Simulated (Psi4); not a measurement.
# PBE0/def2-SVP run of C4F6 (SMILES FC1=C(F)C(F)(F)C1(F)F)

What is the vertical ionisation energy of C4F6 at PBE0/def2-SVP? 

Program for the calculation: Psi4 1.11.

## (1) The molecule

C4F6: 10 atoms, total charge 0, spin state singlet. SMILES: `FC1=C(F)C(F)(F)C1(F)F`. The coordinates come from a PBE0-D4/def2-TZVP relaxation.

Bond lengths: F1–C2 1.301 Å, C2–C3 1.334 Å, C3–F4 1.301 Å, C3–C5 1.496 Å, C5–F6 1.340 Å, C5–F7 1.340 Å, C2–C8 1.496 Å, C5–C8 1.568 Å, C8–F9 1.340 Å, C8–F10 1.340 Å. Some angles: F1–C2–C3 135.0°, F1–C2–C8 130.6°, C3–C2–C8 94.5°, C2–C3–F4 135.0°, C2–C3–C5 94.5°, F4–C3–C5 130.6°, C3–C5–F6 116.5°, C3–C5–F7 116.5°, C3–C5–C8 85.5°, F6–C5–F7 107.6°.

## (2) Energy and gradient at PBE0/def2-SVP

c4f6.json

```json
{
 "schema_name": "qcschema_input",
 "schema_version": 1,
 "molecule": {
  "schema_name": "qcschema_molecule",
  "schema_version": 2,
  "symbols": ["F", "C", "C", "F", "C", "F", "F", "C", "F", "F"],
  "geometry": [-0.13628705, -4.37704034, 1.44305156, -0.16542662, -2.09721805, 0.52351083, -1.14579764, -1.01765531, -1.53339937, -2.46786894, -1.80952615, -3.44886356, -0.18375697, 1.56633729, -0.90618037, -1.93069539, 3.34194286, -0.44748715, 1.51512571, 2.55768762, -2.50180842, 0.96842795, 0.29778304, 1.51055258, 0.05028561, 1.16108553, 3.70754817, 3.49595554, 0.37660352, 1.65305682],
  "molecular_charge": 0,
  "molecular_multiplicity": 1,
  "fix_symmetry": "c1",
  "fix_com": true,
  "fix_orientation": true
 },
 "driver": "gradient",
 "model": {
  "method": "pbe0",
  "basis": "def2-SVP"
 },
 "keywords": {
  "puream": true,
  "e_convergence": 1e-09,
  "d_convergence": 1e-08,
  "scf_type": "pk",
  "dft_radial_points": 99,
  "dft_spherical_points": 590,
  "scf_properties": ["MAYER_INDICES", "DIPOLE", "LOWDIN_CHARGES"]
 }
}
```

Run with:

```bash
$ psi4 --qcschema c4f6.json -n 1 --memory 2200MB
```

stdout:

```text
[...]
  Running in c1 symmetry.
[...]
  Nuclear repulsion =  597.085670754075636
[...]
  Multiplicity = 1
[...]
  Nalpha       = 39
  Nbeta        = 39
[...]
    Number of basis functions: 140
[...]
   @RKS iter   1:  -750.00177458837231    2.41885e-01   3.62811e-03 ADIIS/DIIS
[...]
   @RKS iter  10:  -750.09609066375913   -2.39879e-11   5.05249e-09 DIIS
[...]
    Orbital Energies [Eh]
    ---------------------
    Doubly Occupied:
       1A    -24.849673     2A    -24.849490     3A    -24.815158
       4A    -24.815144     5A    -24.815030     6A    -24.815015
       7A    -10.436878     8A    -10.436866     9A    -10.374418
      10A    -10.373623    11A     -1.323991    12A     -1.312623
      13A     -1.311376    14A     -1.301473    15A     -1.250453
      16A     -1.240305    17A     -0.967480    18A     -0.740441
      19A     -0.731059    20A     -0.660587    21A     -0.655671
      22A     -0.630880    23A     -0.625235    24A     -0.596075
      25A     -0.587162    26A     -0.587127    27A     -0.554580
      28A     -0.530512    29A     -0.513671    30A     -0.509222
      31A     -0.499336    32A     -0.481368    33A     -0.463685
      34A     -0.455612    35A     -0.442026    36A     -0.440360
[...]
  @RKS Final Energy:  -750.09609066375913
   => Energetics <=
    Nuclear Repulsion Energy =            597.0856707540756361
    One-Electron Energy =               -2226.9101750598078979
    Two-Electron Energy =                 943.2330141792976974
    DFT Exchange-Correlation Energy =     -63.5046005373246132
    Empirical Dispersion Energy =           0.0000000000000000
    VV10 Nonlocal Energy =                  0.0000000000000000
    Total Energy =                       -750.0960906637591279
[...]
 Multipole Moments:
 ------------------------------------------------------------------------------------
     Multipole            Electronic (a.u.)      Nuclear  (a.u.)        Total (a.u.)
 ------------------------------------------------------------------------------------
 L = 1.  Multiply by 2.5417464519 to convert [e a0] to [Debye]
 Dipole X            :         -1.7781344            1.5793196           -0.1988148
 Dipole Y            :         -4.2245726            3.7522592           -0.4723134
 Dipole Z            :         -1.3695328            1.2163788           -0.1531540
 Magnitude           :                                                    0.5348490
[...]
  -Total Gradient:
     Atom            X                  Y                   Z
    ------   -----------------  -----------------  -----------------
       1        0.000090530893     0.000319668810     0.000030872140
       2       -0.002945136100     0.004965308928    -0.006827637660
       3        0.003930311281    -0.002609942310     0.007591064701
       4        0.000155575191     0.000255782161     0.000158720970
       5       -0.001100095725    -0.004235330859    -0.000209351342
       6       -0.001304692243     0.002295797654    -0.000895919916
       7        0.000535652654     0.001875195248    -0.001987960169
       8       -0.002022460170    -0.003199129282    -0.002207336066
       9        0.000418846184     0.000394238456     0.002728257733
      10        0.002257382248    -0.000023662116     0.001631519149
[...]
```

It took 61 s on 1 thread of AMD EPYC 7R43 (Zen 3), shared host; peak memory 1.1 GiB.

## (3) The doublet cation: a single-point energy at UPBE0/def2-SVP

job.dat

```
memory 2.2 GB

molecule {
  1 2
  F     -0.072120    -2.316230     0.763630
  C     -0.087540    -1.109800     0.277030
  C     -0.606330    -0.538520    -0.811440
  F     -1.305940    -0.957560    -1.825060
  C     -0.097240     0.828870    -0.479530
  F     -1.021680     1.768480    -0.236800
  F      0.801770     1.353470    -1.323900
  C      0.512470     0.157580     0.799350
  F      0.026610     0.614420     1.961950
  F      1.849980     0.199290     0.874760
  symmetry c1
}

set globals {
  basis                def2-SVP
  reference            uks
  puream               true
  e_convergence        1e-09
  d_convergence        1e-08
  scf_type             pk
  dft_radial_points    99
  dft_spherical_points 590
  maxiter              100
}

E, wfn = energy("pbe0", return_wfn=True)
print_variables()
```

Run with:

```bash
$ psi4 -n 1 job.dat job.out
```

job.out:

```text
[...]
  Running in c1 symmetry.
[...]
  Nuclear repulsion =  597.085670725321961
[...]
  Multiplicity = 2
[...]
  Nalpha       = 39
  Nbeta        = 38
[...]
    Number of basis functions: 140
[...]
   @UKS iter   1:  -749.61009911034535    6.33560e-01   3.09721e-03 ADIIS/DIIS
[...]
   @UKS iter  14:  -749.67818834876164   -2.38742e-12   3.99560e-09 DIIS
[...]
   @S^2 Observed:                7.522826464E-01
[...]
    Orbital Energies [Eh]
    ---------------------
    Alpha Occupied:
       1A    -25.136850     2A    -25.136665     3A    -25.033012
       4A    -25.032997     5A    -25.032884     6A    -25.032867
       7A    -10.690662     8A    -10.689861     9A    -10.671544
      10A    -10.671535    11A     -1.595159    12A     -1.587182
      13A     -1.536879    14A     -1.518230    15A     -1.465271
      16A     -1.454659    17A     -1.261055    18A     -1.002527
      19A     -0.986605    20A     -0.908921    21A     -0.900397
      22A     -0.879168    23A     -0.867865    24A     -0.828510
      25A     -0.827985    26A     -0.816418    27A     -0.816004
      28A     -0.793423    29A     -0.767583    30A     -0.749271
      31A     -0.708823    32A     -0.690448    33A     -0.682974
      34A     -0.672965    35A     -0.670813    36A     -0.659944
[...]
  @UKS Final Energy:  -749.67818834876164
   => Energetics <=
    Nuclear Repulsion Energy =            597.0856707253219611
    One-Electron Energy =               -2208.1047853153845608
    Two-Electron Energy =                 924.4902316478807052
    DFT Exchange-Correlation Energy =     -63.1493054065797352
    Empirical Dispersion Energy =           0.0000000000000000
    VV10 Nonlocal Energy =                  0.0000000000000000
    Total Energy =                       -749.6781883487616369
[...]
 Multipole Moments:
 ------------------------------------------------------------------------------------
     Multipole            Electronic (a.u.)      Nuclear  (a.u.)        Total (a.u.)
 ------------------------------------------------------------------------------------
 L = 1.  Multiply by 2.5417464519 to convert [e a0] to [Debye]
 Dipole X            :         -0.4140693           -0.1947142           -0.6087835
 Dipole Y            :         -0.9836720           -0.4625295           -1.4462015
 Dipole Z            :         -0.3189376           -0.1499575           -0.4688951
 Magnitude           :                                                    1.6376748
[...]
```

It took 82 s on 1 thread of AMD EPYC 7R43 (Zen 3), shared host; peak memory 1.1 GiB.

## (4) Summary of results

At PBE0/def2-SVP:

```
                                          quantity          value
                        singlet C4F6: total energy  -750.09609 Eh
                       singlet C4F6: dipole moment         1.36 D
                         singlet C4F6: HOMO energy       -8.94 eV
                         singlet C4F6: LUMO energy       -0.83 eV
                       singlet C4F6: HOMO–LUMO gap        8.12 eV
            singlet C4F6: largest force on an atom     0.460 eV/Å
                      doublet cation: total energy  -749.67819 Eh
doublet cation: HOMO energy (highest over α and β)      -15.89 eV
 doublet cation: LUMO energy (lowest over α and β)      -13.76 eV
                              doublet cation: ⟨S²⟩          0.752
vertical ionisation energy (to the doublet cation)      11.372 eV
```

The vertical ionisation energy comes to 11.37 eV (1097 kJ/mol). The largest force (singlet C4F6) is 0.46 eV/Å: the shape isn't a stationary point for this species at this level. −ε(HOMO) before ionisation, 8.94 eV, is 2.43 eV below this ionisation energy.
